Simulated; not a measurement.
C3H6Si, SMILES C[SiH]1C=C1: vertical energies of changing the electron count, run with an electronic-structure code, Python API.

`ip_c3h6si.py`:
```python
'''Removing and adding an electron on C3H6Si at fixed geometry.'''

import dft as az
from ase import Atoms

BASIS_SET = 'def2-SVPD'
FUNCTIONAL = 'R2SCAN0'


def single_point(molecule, charge=0, unpaired=0):
    calc = molecule.calculation().basis(gaussian=BASIS_SET).functional(FUNCTIONAL)
    if charge:
        calc = calc.charge(charge)
    if unpaired:
        calc = calc.spin('collinear', total=unpaired)
    return calc.run(threads=1, pin='off').report['free_energy_ev']


def main() -> None:
    atoms = Atoms(['C', 'Si', 'C', 'C', 'H', 'H', 'H', 'H', 'H', 'H'], positions=[
        (-1.1883, 0.238, -0.8835),
        (-0.2616, -0.4119, 0.4659),
        (1.4239, -0.7188, 0.2532),
        (1.321, 0.4465, 0.8404),
        (-0.6333, 0.447, -1.8118),
        (-1.6878, 1.2588, -0.6248),
        (-2.0288, -0.3827, -1.1779),
        (-0.9076, -0.8747, 1.681),
        (2.2677, -1.3244, -0.0123),
        (1.7779, 1.2712, 1.2726),
    ])
    mol = az.Crystal.molecule_from_ase(atoms)

    # total-energy differences at one geometry
    parent = single_point(mol, 0, 0)
    cation = single_point(mol, 1, 1)
    print(f'E(N)   = {parent:.5f} eV')
    print(f'E(N-1) = {cation:.5f} eV  (1 unpaired)')
    print(f'vertical ionisation energy {cation - parent:.3f} eV')
    anion = single_point(mol, -1, 1)
    print(f'E(N+1) = {anion:.5f} eV  (1 unpaired)')
    print(f'vertical electron affinity {parent - anion:.3f} eV' + ('' if anion < parent else ' (unbound in this basis)'))
    print(f'fundamental gap IP - EA = {cation + anion - 2 * parent:.3f} eV')


if __name__ == '__main__':
    main()
```

What does it cost to change the electron count at this fixed geometry?

At this unrelaxed geometry removing an electron costs 8.82 eV and an added one is unbound in this basis (by 1.62 eV).

What the script printed:

```console
$ python ip_c3h6si.py
E(N)   = -11076.16690 eV
E(N-1) = -11067.34934 eV  (1 unpaired)
vertical ionisation energy 8.818 eV
E(N+1) = -11074.55028 eV  (1 unpaired)
vertical electron affinity -1.617 eV (unbound in this basis)
fundamental gap IP - EA = 10.434 eV
```

Caveats:
- Total energies depend on the basis set; only differences at equal settings carry meaning.
- The geometry is a force-field or estimated start, not a minimum of this method, and the basis set is short of its limit. All parts are taken at fixed geometry, without zero-point energy. At an unrelaxed start these energies can be a whole eV from those at the minimum, and a small affinity can change sign.
- A negative electron affinity means that the anion is unbound here; its size hangs on the basis and tends to about zero as the basis grows, and so does its part in any gap built on it.
- Run time: 93 s on 1 thread of Arm Neoverse V1 (shared host), peak memory 0.57 GiB.
